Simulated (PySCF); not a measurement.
# SrTe at other levels of theory, part 3 of 3

PySCF 2.14.0; each run moves one setting of the base script, with the edits that it forces. Earlier steps stand in the parts before.

## Step 6: Geometry optimisation

Variant 4 changes step after the SCF: mp2 → optimize.

Contents of input.py:

```python
from pyscf import gto, scf
from pyscf.geomopt.geometric_solver import optimize

mol = gto.M(
    atom='Sr 0 0 0; Te 0 0 2.677',
    basis='lanl2dz',
    ecp={'Sr': 'lanl2dz', 'Te': 'lanl2dz'},
    charge=0,
    spin=0,
    verbose=4,
)
mf = scf.RHF(mol)
mf.kernel()
mol_eq = optimize(mf, maxsteps=30)
print('optimised geometry (angstrom)')
print(mol_eq.tostring('raw'))
print('orbital energies (hartree):', mf.mo_energy[..., max(0, mol.nelec[1]-3):mol.nelec[0]+3].round(4))
```

Started as:

```console
python input.py
```

The program printed:

```text
[lines on the frontier levels of each cycle are left out]
[... 36 set-up lines left out, the same as in an earlier log ...]
init E= -36.1492404980222
cycle= 1 E= -37.7496559233111  delta_E= -1.6  |g|= 0.578  |ddm|= 3.82
cycle= 2 E= -37.8532703741188  delta_E= -0.104  |g|= 0.274  |ddm|= 1.61
cycle= 3 E= -37.9010778658482  delta_E= -0.0478  |g|= 0.0978  |ddm|= 0.676
cycle= 4 E= -37.9088486841088  delta_E= -0.00777  |g|= 0.0113  |ddm|= 0.239
cycle= 5 E= -37.9091212912357  delta_E= -0.000273  |g|= 0.00462  |ddm|= 0.0658
cycle= 6 E= -37.9091725156309  delta_E= -5.12e-05  |g|= 0.00145  |ddm|= 0.0324
cycle= 7 E= -37.909180653108  delta_E= -8.14e-06  |g|= 0.000477  |ddm|= 0.0126
cycle= 8 E= -37.9091817909459  delta_E= -1.14e-06  |g|= 8.4e-05  |ddm|= 0.00506
cycle= 9 E= -37.9091818186744  delta_E= -2.77e-08  |g|= 7.41e-06  |ddm|= 0.000766
cycle= 10 E= -37.9091818187846  delta_E= -1.1e-10  |g|= 5.75e-07  |ddm|= 5.47e-05
Extra cycle  E= -37.909181818785  delta_E= -3.48e-13  |g|= 3.16e-07  |ddm|= 2.29e-06
converged SCF energy = -37.909181818785
Create scanner for <class 'pyscf.grad.rhf.Gradients'>
Create scanner for <class 'pyscf.scf.hf.RHF'>
input.py

Current date and time:

#|     Arguments passed to driver run_optimizer():      |#
logIni                    <dir>
maxiter                   30
----------------------------------------------------------
Custom engine selected.
Bonds will be generated from interatomic distances less than 1.20 times sum of covalent radii
6 internal coordinates being used (instead of 6 Cartesians)
Internal coordinate system (atoms numbered from 1):
Distance 1-2
Translation-X 1-2
Translation-Y 1-2
Translation-Z 1-2
Rotation-A 1-2
Rotation-B 1-2
Rotation-C 1-2
> ===== Optimization Info: ====
> Job type: Energy minimization
> Maximum number of optimization cycles: 30
> Initial / maximum trust radius (Angstrom): 0.100 / 0.300
> Convergence Criteria:
> Will converge when all 5 criteria are reached:
>  |Delta-E| < 1.00e-06
>  RMS-Grad  < 3.00e-04
>  Max-Grad  < 4.50e-04
>  RMS-Disp  < 1.20e-03
>  Max-Disp  < 1.80e-03
> === End Optimization Info ===

Geometry optimization cycle 1
Cartesian coordinates (Angstrom)
 Atom        New coordinates             dX        dY        dZ
  Sr   0.000000   0.000000   0.000000    0.000000  0.000000  0.000000
  Te   0.000000   0.000000   2.677000    0.000000  0.000000  0.000000

WARN: Mole.unit (angstrom) is changed to Bohr

New geometry
   1 Sr     0.000000000000   0.000000000000   0.000000000000 AA    0.000000000000   0.000000000000   0.000000000000 Bohr
   2 Te     0.000000000000   0.000000000000   2.677000000000 AA    0.000000000000   0.000000000000   5.058796835461 Bohr

******** <class 'pyscf.scf.hf.RHF_Scanner'> ********
method = RHF_Scanner
initial guess = minao
damping factor = 0
level_shift factor = 0
DIIS = <class 'pyscf.scf.diis.CDIIS'>
diis_start_cycle = 1
diis_space = 8
diis_damp = 0
SCF conv_tol = 1e-09
SCF conv_tol_grad = None
SCF max_cycles = 50
direct_scf = True
direct_scf_tol = 1e-13
Set gradient conv threshold to 3.16228e-05
init E= -37.909181818785
cycle= 1 E= -37.909181818785  delta_E= -4.97e-14  |g|= 1.87e-07  |ddm|= 1.17e-06
Extra cycle  E= -37.909181818785  delta_E= -2.84e-14  |g|= 1.12e-07  |ddm|= 5.95e-07
converged SCF energy = -37.909181818785

******** <class 'pyscf.grad.rhf.Gradients_Scanner'> for <class 'pyscf.scf.hf.RHF_Scanner'> ********
unit = Eh/Bohr
--------------- RHF_Scanner gradients ---------------
         x                y                z
0 Sr     0.0000000000    -0.0000000000     0.0969535812
1 Te    -0.0000000000     0.0000000000    -0.0969535812
----------------------------------------------
cycle 1: E = -37.9091818188  dE = -37.9092  norm(grad) = 0.137113
Step    0 : Gradient = 9.695e-02/9.695e-02 (rms/max) Energy = -37.9091818188
Hessian Eigenvalues: 5.00000e-02 5.00000e-02 5.00000e-02 ... 5.00000e-02 5.00000e-02 6.48169e-02

Geometry optimization cycle 2
Cartesian coordinates (Angstrom)
 Atom        New coordinates             dX        dY        dZ
  Sr  -0.000000   0.000000  -0.100000   -0.000000  0.000000 -0.100000
  Te   0.000000  -0.000000   2.777000    0.000000 -0.000000  0.100000
New geometry
   1 Sr    -0.000000000000   0.000000000000  -0.100000000003 AA   -0.000000000000   0.000000000000  -0.188972612463 Bohr
   2 Te     0.000000000000  -0.000000000000   2.777000000003 AA    0.000000000000  -0.000000000000   5.247769447923 Bohr

******** <class 'pyscf.scf.hf.RHF_Scanner'> ********
method = RHF_Scanner
initial guess = minao
damping factor = 0
level_shift factor = 0
DIIS = <class 'pyscf.scf.diis.CDIIS'>
diis_start_cycle = 1
diis_space = 8
diis_damp = 0
SCF conv_tol = 1e-09
SCF conv_tol_grad = None
SCF max_cycles = 50
direct_scf = True
direct_scf_tol = 1e-13
Set gradient conv threshold to 3.16228e-05
init E= -37.933439828787
cycle= 1 E= -37.9339610351249  delta_E= -0.000521  |g|= 0.0106  |ddm|= 0.163
cycle= 2 E= -37.9340800322742  delta_E= -0.000119  |g|= 0.00363  |ddm|= 0.0394
cycle= 3 E= -37.9341078879143  delta_E= -2.79e-05  |g|= 0.00195  |ddm|= 0.0235
cycle= 4 E= -37.9341135232778  delta_E= -5.64e-06  |g|= 0.00075  |ddm|= 0.00697
cycle= 5 E= -37.9341159745401  delta_E= -2.45e-06  |g|= 0.000363  |ddm|= 0.0064
cycle= 6 E= -37.9341166783272  delta_E= -7.04e-07  |g|= 7.22e-05  |ddm|= 0.00404
cycle= 7 E= -37.934116698699  delta_E= -2.04e-08  |g|= 6.43e-06  |ddm|= 0.000703
cycle= 8 E= -37.9341166987968  delta_E= -9.78e-11  |g|= 6.08e-07  |ddm|= 6.09e-05
Extra cycle  E= -37.9341166987972  delta_E= -3.84e-13  |g|= 2.03e-07  |ddm|= 2.71e-06
converged SCF energy = -37.9341166987972

******** <class 'pyscf.grad.rhf.Gradients_Scanner'> for <class 'pyscf.scf.hf.RHF_Scanner'> ********
unit = Eh/Bohr
--------------- RHF_Scanner gradients ---------------
         x                y                z
0 Sr    -0.0000000000     0.0000000000     0.0401900138
1 Te     0.0000000000    -0.0000000000    -0.0401900138
----------------------------------------------
cycle 2: E = -37.9341166988  dE = -0.0249349  norm(grad) = 0.0568373
Step    1 : Displace = 1.000e-01/1.000e-01 (rms/max) Trust = 1.000e-01 (=) Grad = 4.019e-02/4.019e-02 (rms/max) E (change) = -37.9341166988 (-2.493e-02) Quality = 0.779
Hessian Eigenvalues: 5.00000e-02 5.00000e-02 5.00000e-02 ... 5.00000e-02 5.00000e-02 1.50190e-01

Geometry optimization cycle 3
Cartesian coordinates (Angstrom)
 Atom        New coordinates             dX        dY        dZ
  Sr  -0.000000   0.000000  -0.170802   -0.000000  0.000000 -0.070802
  Te   0.000000  -0.000000   2.847802    0.000000 -0.000000  0.070802
New geometry
   1 Sr    -0.000000000000   0.000000000000  -0.170802480642 AA   -0.000000000000   0.000000000000  -0.322769909809 Bohr
   2 Te     0.000000000000  -0.000000000000   2.847802480642 AA    0.000000000000  -0.000000000000   5.381566745270 Bohr

******** <class 'pyscf.scf.hf.RHF_Scanner'> ********
method = RHF_Scanner
initial guess = minao
damping factor = 0
level_shift factor = 0
DIIS = <class 'pyscf.scf.diis.CDIIS'>
diis_start_cycle = 1
diis_space = 8
diis_damp = 0
SCF conv_tol = 1e-09
SCF conv_tol_grad = None
SCF max_cycles = 50
direct_scf = True
direct_scf_tol = 1e-13
Set gradient conv threshold to 3.16228e-05
init E= -37.9352865772741
cycle= 1 E= -37.9412525828878  delta_E= -0.00597  |g|= 0.00707  |ddm|= 0.101
cycle= 2 E= -37.9413245894445  delta_E= -7.2e-05  |g|= 0.00326  |ddm|= 0.0292
cycle= 3 E= -37.9413517608885  delta_E= -2.72e-05  |g|= 0.00144  |ddm|= 0.0191
cycle= 4 E= -37.9413589700078  delta_E= -7.21e-06  |g|= 0.00104  |ddm|= 0.00944
cycle= 5 E= -37.9413627495395  delta_E= -3.78e-06  |g|= 0.000316  |ddm|= 0.00764
cycle= 6 E= -37.9413633371016  delta_E= -5.88e-07  |g|= 4.73e-05  |ddm|= 0.00384
cycle= 7 E= -37.9413633437901  delta_E= -6.69e-09  |g|= 4.48e-06  |ddm|= 0.000372
cycle= 8 E= -37.9413633438348  delta_E= -4.46e-11  |g|= 5.22e-07  |ddm|= 4.22e-05
Extra cycle  E= -37.941363343835  delta_E= -2.27e-13  |g|= 2.09e-07  |ddm|= 1.98e-06
converged SCF energy = -37.941363343835

******** <class 'pyscf.grad.rhf.Gradients_Scanner'> for <class 'pyscf.scf.hf.RHF_Scanner'> ********
unit = Eh/Bohr
--------------- RHF_Scanner gradients ---------------
         x                y                z
0 Sr     0.0000000000    -0.0000000000     0.0157011618
1 Te    -0.0000000000     0.0000000000    -0.0157011618
----------------------------------------------
cycle 3: E = -37.9413633438  dE = -0.00724665  norm(grad) = 0.0222048
Step    2 : Displace = 7.080e-02/7.080e-02 (rms/max) Trust = 1.414e-01 (+) Grad = 1.570e-02/1.570e-02 (rms/max) E (change) = -37.9413633438 (-7.247e-03) Quality = 1.348
Hessian Eigenvalues: 5.00000e-02 5.00000e-02 5.00000e-02 ... 5.00000e-02 5.00000e-02 9.15147e-02

Geometry optimization cycle 4
Cartesian coordinates (Angstrom)
 Atom        New coordinates             dX        dY        dZ
  Sr   0.000000   0.000000  -0.216198    0.000000  0.000000 -0.045395
  Te  -0.000000  -0.000000   2.893198   -0.000000 -0.000000  0.045395
New geometry
   1 Sr     0.000000000000   0.000000000000  -0.216197879721 AA    0.000000000000   0.000000000000  -0.408554781384 Bohr
   2 Te    -0.000000000000  -0.000000000000   2.893197879721 AA   -0.000000000000  -0.000000000000   5.467351616845 Bohr

******** <class 'pyscf.scf.hf.RHF_Scanner'> ********
method = RHF_Scanner
initial guess = minao
damping factor = 0
level_shift factor = 0
DIIS = <class 'pyscf.scf.diis.CDIIS'>
diis_start_cycle = 1
diis_space = 8
diis_damp = 0
SCF conv_tol = 1e-09
SCF conv_tol_grad = None
SCF max_cycles = 50
direct_scf = True
direct_scf_tol = 1e-13
Set gradient conv threshold to 3.16228e-05
init E= -37.9376687048085
cycle= 1 E= -37.9430201486423  delta_E= -0.00535  |g|= 0.00449  |ddm|= 0.0588
cycle= 2 E= -37.9430545700494  delta_E= -3.44e-05  |g|= 0.00243  |ddm|= 0.0194
cycle= 3 E= -37.9430687283374  delta_E= -1.42e-05  |g|= 0.00124  |ddm|= 0.0117
cycle= 4 E= -37.9430741954981  delta_E= -5.47e-06  |g|= 0.000803  |ddm|= 0.00819
cycle= 5 E= -37.9430769111058  delta_E= -2.72e-06  |g|= 0.000194  |ddm|= 0.00724
cycle= 6 E= -37.943077122911  delta_E= -2.12e-07  |g|= 2.79e-05  |ddm|= 0.00226
cycle= 7 E= -37.9430771251591  delta_E= -2.25e-09  |g|= 2.75e-06  |ddm|= 0.000213
cycle= 8 E= -37.9430771251736  delta_E= -1.45e-11  |g|= 4.21e-07  |ddm|= 2.36e-05
Extra cycle  E= -37.9430771251737  delta_E= -1.28e-13  |g|= 2.04e-07  |ddm|= 1.51e-06
converged SCF energy = -37.9430771251737

******** <class 'pyscf.grad.rhf.Gradients_Scanner'> for <class 'pyscf.scf.hf.RHF_Scanner'> ********
unit = Eh/Bohr
--------------- RHF_Scanner gradients ---------------
         x                y                z
0 Sr    -0.0000000000    -0.0000000000     0.0048122510
1 Te     0.0000000000     0.0000000000    -0.0048122510
----------------------------------------------
cycle 4: E = -37.9430771252  dE = -0.00171378  norm(grad) = 0.00680555
Step    3 : Displace = 4.540e-02/4.540e-02 (rms/max) Trust = 2.000e-01 (+) Grad = 4.812e-03/4.812e-03 (rms/max) E (change) = -37.9430771252 (-1.714e-03) Quality = 1.272
Hessian Eigenvalues: 5.00000e-02 5.00000e-02 5.00000e-02 ... 5.00000e-02 5.00000e-02 6.34664e-02

Geometry optimization cycle 5
Cartesian coordinates (Angstrom)
 Atom        New coordinates             dX        dY        dZ
  Sr   0.000000   0.000000  -0.236260    0.000000 -0.000000 -0.020062
  Te  -0.000000  -0.000000   2.913260   -0.000000  0.000000  0.020062
New geometry
   1 Sr     0.000000000000   0.000000000000  -0.236259946347 AA    0.000000000000   0.000000000000  -0.446466592800 Bohr
   2 Te    -0.000000000000  -0.000000000000   2.913259946347 AA   -0.000000000000  -0.000000000000   5.505263428261 Bohr

******** <class 'pyscf.scf.hf.RHF_Scanner'> ********
method = RHF_Scanner
initial guess = minao
damping factor = 0
level_shift factor = 0
DIIS = <class 'pyscf.scf.diis.CDIIS'>
diis_start_cycle = 1
diis_space = 8
diis_damp = 0
SCF conv_tol = 1e-09
SCF conv_tol_grad = None
SCF max_cycles = 50
direct_scf = True
direct_scf_tol = 1e-13
Set gradient conv threshold to 3.16228e-05
init E= -37.940614532679
cycle= 1 E= -37.9432802146306  delta_E= -0.00267  |g|= 0.00198  |ddm|= 0.0247
cycle= 2 E= -37.9432874374078  delta_E= -7.22e-06  |g|= 0.00113  |ddm|= 0.00871
cycle= 3 E= -37.9432904893707  delta_E= -3.05e-06  |g|= 0.00059  |ddm|= 0.00515
cycle= 4 E= -37.9432918098408  delta_E= -1.32e-06  |g|= 0.00037  |ddm|= 0.00409
cycle= 5 E= -37.9432923951698  delta_E= -5.85e-07  |g|= 7.93e-05  |ddm|= 0.00344
cycle= 6 E= -37.9432924299461  delta_E= -3.48e-08  |g|= 1.2e-05  |ddm|= 0.000906
cycle= 7 E= -37.9432924303422  delta_E= -3.96e-10  |g|= 1.11e-06  |ddm|= 8.83e-05
Extra cycle  E= -37.9432924303441  delta_E= -1.91e-12  |g|= 4.67e-07  |ddm|= 6.84e-06
converged SCF energy = -37.9432924303441

******** <class 'pyscf.grad.rhf.Gradients_Scanner'> for <class 'pyscf.scf.hf.RHF_Scanner'> ********
unit = Eh/Bohr
--------------- RHF_Scanner gradients ---------------
         x                y                z
0 Sr    -0.0000000000    -0.0000000000     0.0009558216
1 Te     0.0000000000     0.0000000000    -0.0009558216
----------------------------------------------
cycle 5: E = -37.9432924303  dE = -0.000215305  norm(grad) = 0.00135174
Step    4 : Displace = 2.006e-02/2.006e-02 (rms/max) Trust = 2.828e-01 (+) Grad = 9.558e-04/9.558e-04 (rms/max) E (change) = -37.9432924303 (-2.153e-04) Quality = 1.180
Hessian Eigenvalues: 5.00000e-02 5.00000e-02 5.00000e-02 ... 5.00000e-02 5.00000e-02 5.08605e-02

Geometry optimization cycle 6
Cartesian coordinates (Angstrom)
 Atom        New coordinates             dX        dY        dZ
  Sr   0.000000   0.000000  -0.241232    0.000000  0.000000 -0.004972
  Te  -0.000000  -0.000000   2.918232   -0.000000 -0.000000  0.004972
New geometry
   1 Sr     0.000000000000   0.000000000000  -0.241232358867 AA    0.000000000000   0.000000000000  -0.455863090642 Bohr
   2 Te    -0.000000000000  -0.000000000000   2.918232358867 AA   -0.000000000000  -0.000000000000   5.514659926103 Bohr

******** <class 'pyscf.scf.hf.RHF_Scanner'> ********
method = RHF_Scanner
initial guess = minao
damping factor = 0
level_shift factor = 0
DIIS = <class 'pyscf.scf.diis.CDIIS'>
diis_start_cycle = 1
diis_space = 8
diis_damp = 0
SCF conv_tol = 1e-09
SCF conv_tol_grad = None
SCF max_cycles = 50
direct_scf = True
direct_scf_tol = 1e-13
Set gradient conv threshold to 3.16228e-05
init E= -37.9426135064726
cycle= 1 E= -37.9433013487908  delta_E= -0.000688  |g|= 0.000492  |ddm|= 0.00601
cycle= 2 E= -37.9433018024977  delta_E= -4.54e-07  |g|= 0.000283  |ddm|= 0.00216
cycle= 3 E= -37.9433019966061  delta_E= -1.94e-07  |g|= 0.000148  |ddm|= 0.00129
cycle= 4 E= -37.9433020811974  delta_E= -8.46e-08  |g|= 9.22e-05  |ddm|= 0.00104
cycle= 5 E= -37.9433021174076  delta_E= -3.62e-08  |g|= 1.89e-05  |ddm|= 0.00086
cycle= 6 E= -37.943302119388  delta_E= -1.98e-09  |g|= 2.98e-06  |ddm|= 0.000216
cycle= 7 E= -37.9433021194115  delta_E= -2.36e-11  |g|= 2.56e-07  |ddm|= 2.13e-05
Extra cycle  E= -37.9433021194116  delta_E= -1.14e-13  |g|= 1.02e-07  |ddm|= 1.62e-06
converged SCF energy = -37.9433021194116

******** <class 'pyscf.grad.rhf.Gradients_Scanner'> for <class 'pyscf.scf.hf.RHF_Scanner'> ********
unit = Eh/Bohr
--------------- RHF_Scanner gradients ---------------
         x                y                z
0 Sr     0.0000000000     0.0000000000     0.0000804697
1 Te    -0.0000000000    -0.0000000000    -0.0000804697
----------------------------------------------
cycle 6: E = -37.9433021194  dE = -9.68907e-06  norm(grad) = 0.000113801
Step    5 : Displace = 4.972e-03/4.972e-03 (rms/max) Trust = 3.000e-01 (+) Grad = 8.047e-05/8.047e-05 (rms/max) E (change) = -37.9433021194 (-9.689e-06) Quality = 1.079
Hessian Eigenvalues: 4.65786e-02 5.00000e-02 5.00000e-02 ... 5.00000e-02 5.00000e-02 5.00000e-02

Geometry optimization cycle 7
Cartesian coordinates (Angstrom)
 Atom        New coordinates             dX        dY        dZ
  Sr   0.000000   0.000000  -0.241689   -0.000000 -0.000000 -0.000457
  Te  -0.000000  -0.000000   2.918689    0.000000  0.000000  0.000457
New geometry
   1 Sr     0.000000000000   0.000000000000  -0.241689464878 AA    0.000000000000   0.000000000000  -0.456726895812 Bohr
   2 Te    -0.000000000000  -0.000000000000   2.918689464878 AA   -0.000000000000  -0.000000000000   5.515523731273 Bohr

******** <class 'pyscf.scf.hf.RHF_Scanner'> ********
method = RHF_Scanner
initial guess = minao
damping factor = 0
level_shift factor = 0
DIIS = <class 'pyscf.scf.diis.CDIIS'>
diis_start_cycle = 1
diis_space = 8
diis_damp = 0
SCF conv_tol = 1e-09
SCF conv_tol_grad = None
SCF max_cycles = 50
direct_scf = True
direct_scf_tol = 1e-13
Set gradient conv threshold to 3.16228e-05
init E= -37.9432383433564
cycle= 1 E= -37.9433021836642  delta_E= -6.38e-05  |g|= 4.52e-05  |ddm|= 0.000551
cycle= 2 E= -37.9433021875138  delta_E= -3.85e-09  |g|= 2.61e-05  |ddm|= 0.000199
cycle= 3 E= -37.9433021891667  delta_E= -1.65e-09  |g|= 1.36e-05  |ddm|= 0.000119
cycle= 4 E= -37.9433021898841  delta_E= -7.17e-10  |g|= 8.48e-06  |ddm|= 9.58e-05
Extra cycle  E= -37.9433021900517  delta_E= -1.68e-10  |g|= 4.96e-06  |ddm|= 2.87e-05
converged SCF energy = -37.9433021900517

******** <class 'pyscf.grad.rhf.Gradients_Scanner'> for <class 'pyscf.scf.hf.RHF_Scanner'> ********
unit = Eh/Bohr
--------------- RHF_Scanner gradients ---------------
         x                y                z
0 Sr     0.0000000000     0.0000000000     0.0000001134
1 Te    -0.0000000000    -0.0000000000    -0.0000001134
----------------------------------------------
cycle 7: E = -37.9433021901  dE = -7.064e-08  norm(grad) = 1.60322e-07
Step    6 : Displace = 4.571e-04/4.571e-04 (rms/max) Trust = 3.000e-01 (=) Grad = 1.134e-07/1.134e-07 (rms/max) E (change) = -37.9433021901 (-7.064e-08) Quality = 1.016
Hessian Eigenvalues: 4.65786e-02 5.00000e-02 5.00000e-02 ... 5.00000e-02 5.00000e-02 5.00000e-02
Converged! =D

    #| If this code has benefited your research, please support us by citing: |#
    #| Wang, L.-P.; Song, C.C. (2016) "Geometry optimization made simple with |#
    #| translation and rotation coordinates", J. Chem, Phys. 144, 214108.     |#
    #|                                     |#
optimised geometry (angstrom)
Sr          0.00000000        0.00000000       -0.24168946
Te         -0.00000000       -0.00000000        2.91868946
orbital energies (hartree): [-0.2435 -0.2435 -0.238  -0.0418  0.0196  0.0196]
```

It took 2.6 s on 1 thread, shared host.

This run: at the starting geometry E(SCF) = -37.909182 Eh (no change), 10 cycles, optimised bond 3.160 Å in 7 steps; the optimisation lowers the energy by 0.928 eV.

The steps of the relaxation:

```csv
step,energy from step 1 (hartree)
1,0.000000
2,-0.024935
3,-0.032182
4,-0.033895
5,-0.034111
6,-0.034120
7,-0.034120
```

The bond:

```csv
bond,before (Å),after (Å),change (Å)
Sr1–Te2,2.677,3.160,+0.483
```

## Step 7: Comparison

This closing draws on all 3 parts.

```csv
run,E(SCF) (hartree),from base (eV),cycles,gap (eV),SCF dipole (D),after the SCF
base,-37.909182,0,10,5.34,12.48,MP2 correlation -1.238 eV
NEVPT2,-37.909182,0.0000,10,5.34,12.48,"NEVPT2 correlation -1.416 eV (from the SCF energy, the CASSCF gain included)"
ROHF,-37.909182,0.0000,10,n/a,12.48,MP2 correlation -1.238 eV
m062x (RKS),-38.337269,not comparable,10,3.04,10.35,n/a
geometry optimisation,-37.909182,0.0000,10,5.34,n/a,"bond 3.160 Å, -0.928 eV"
```

SCF columns refer to the geometry typed in the script.

Wall time on 1 thread, shared host, start-up included: base 0.95 s; NEVPT2 2.6 s; ROHF 0.87 s; m062x (RKS) 1.5 s; geometry optimisation 2.6 s.

**Reading.** No change of the SCF energy comes from ROHF. A lower total energy from another functional means nothing by itself.
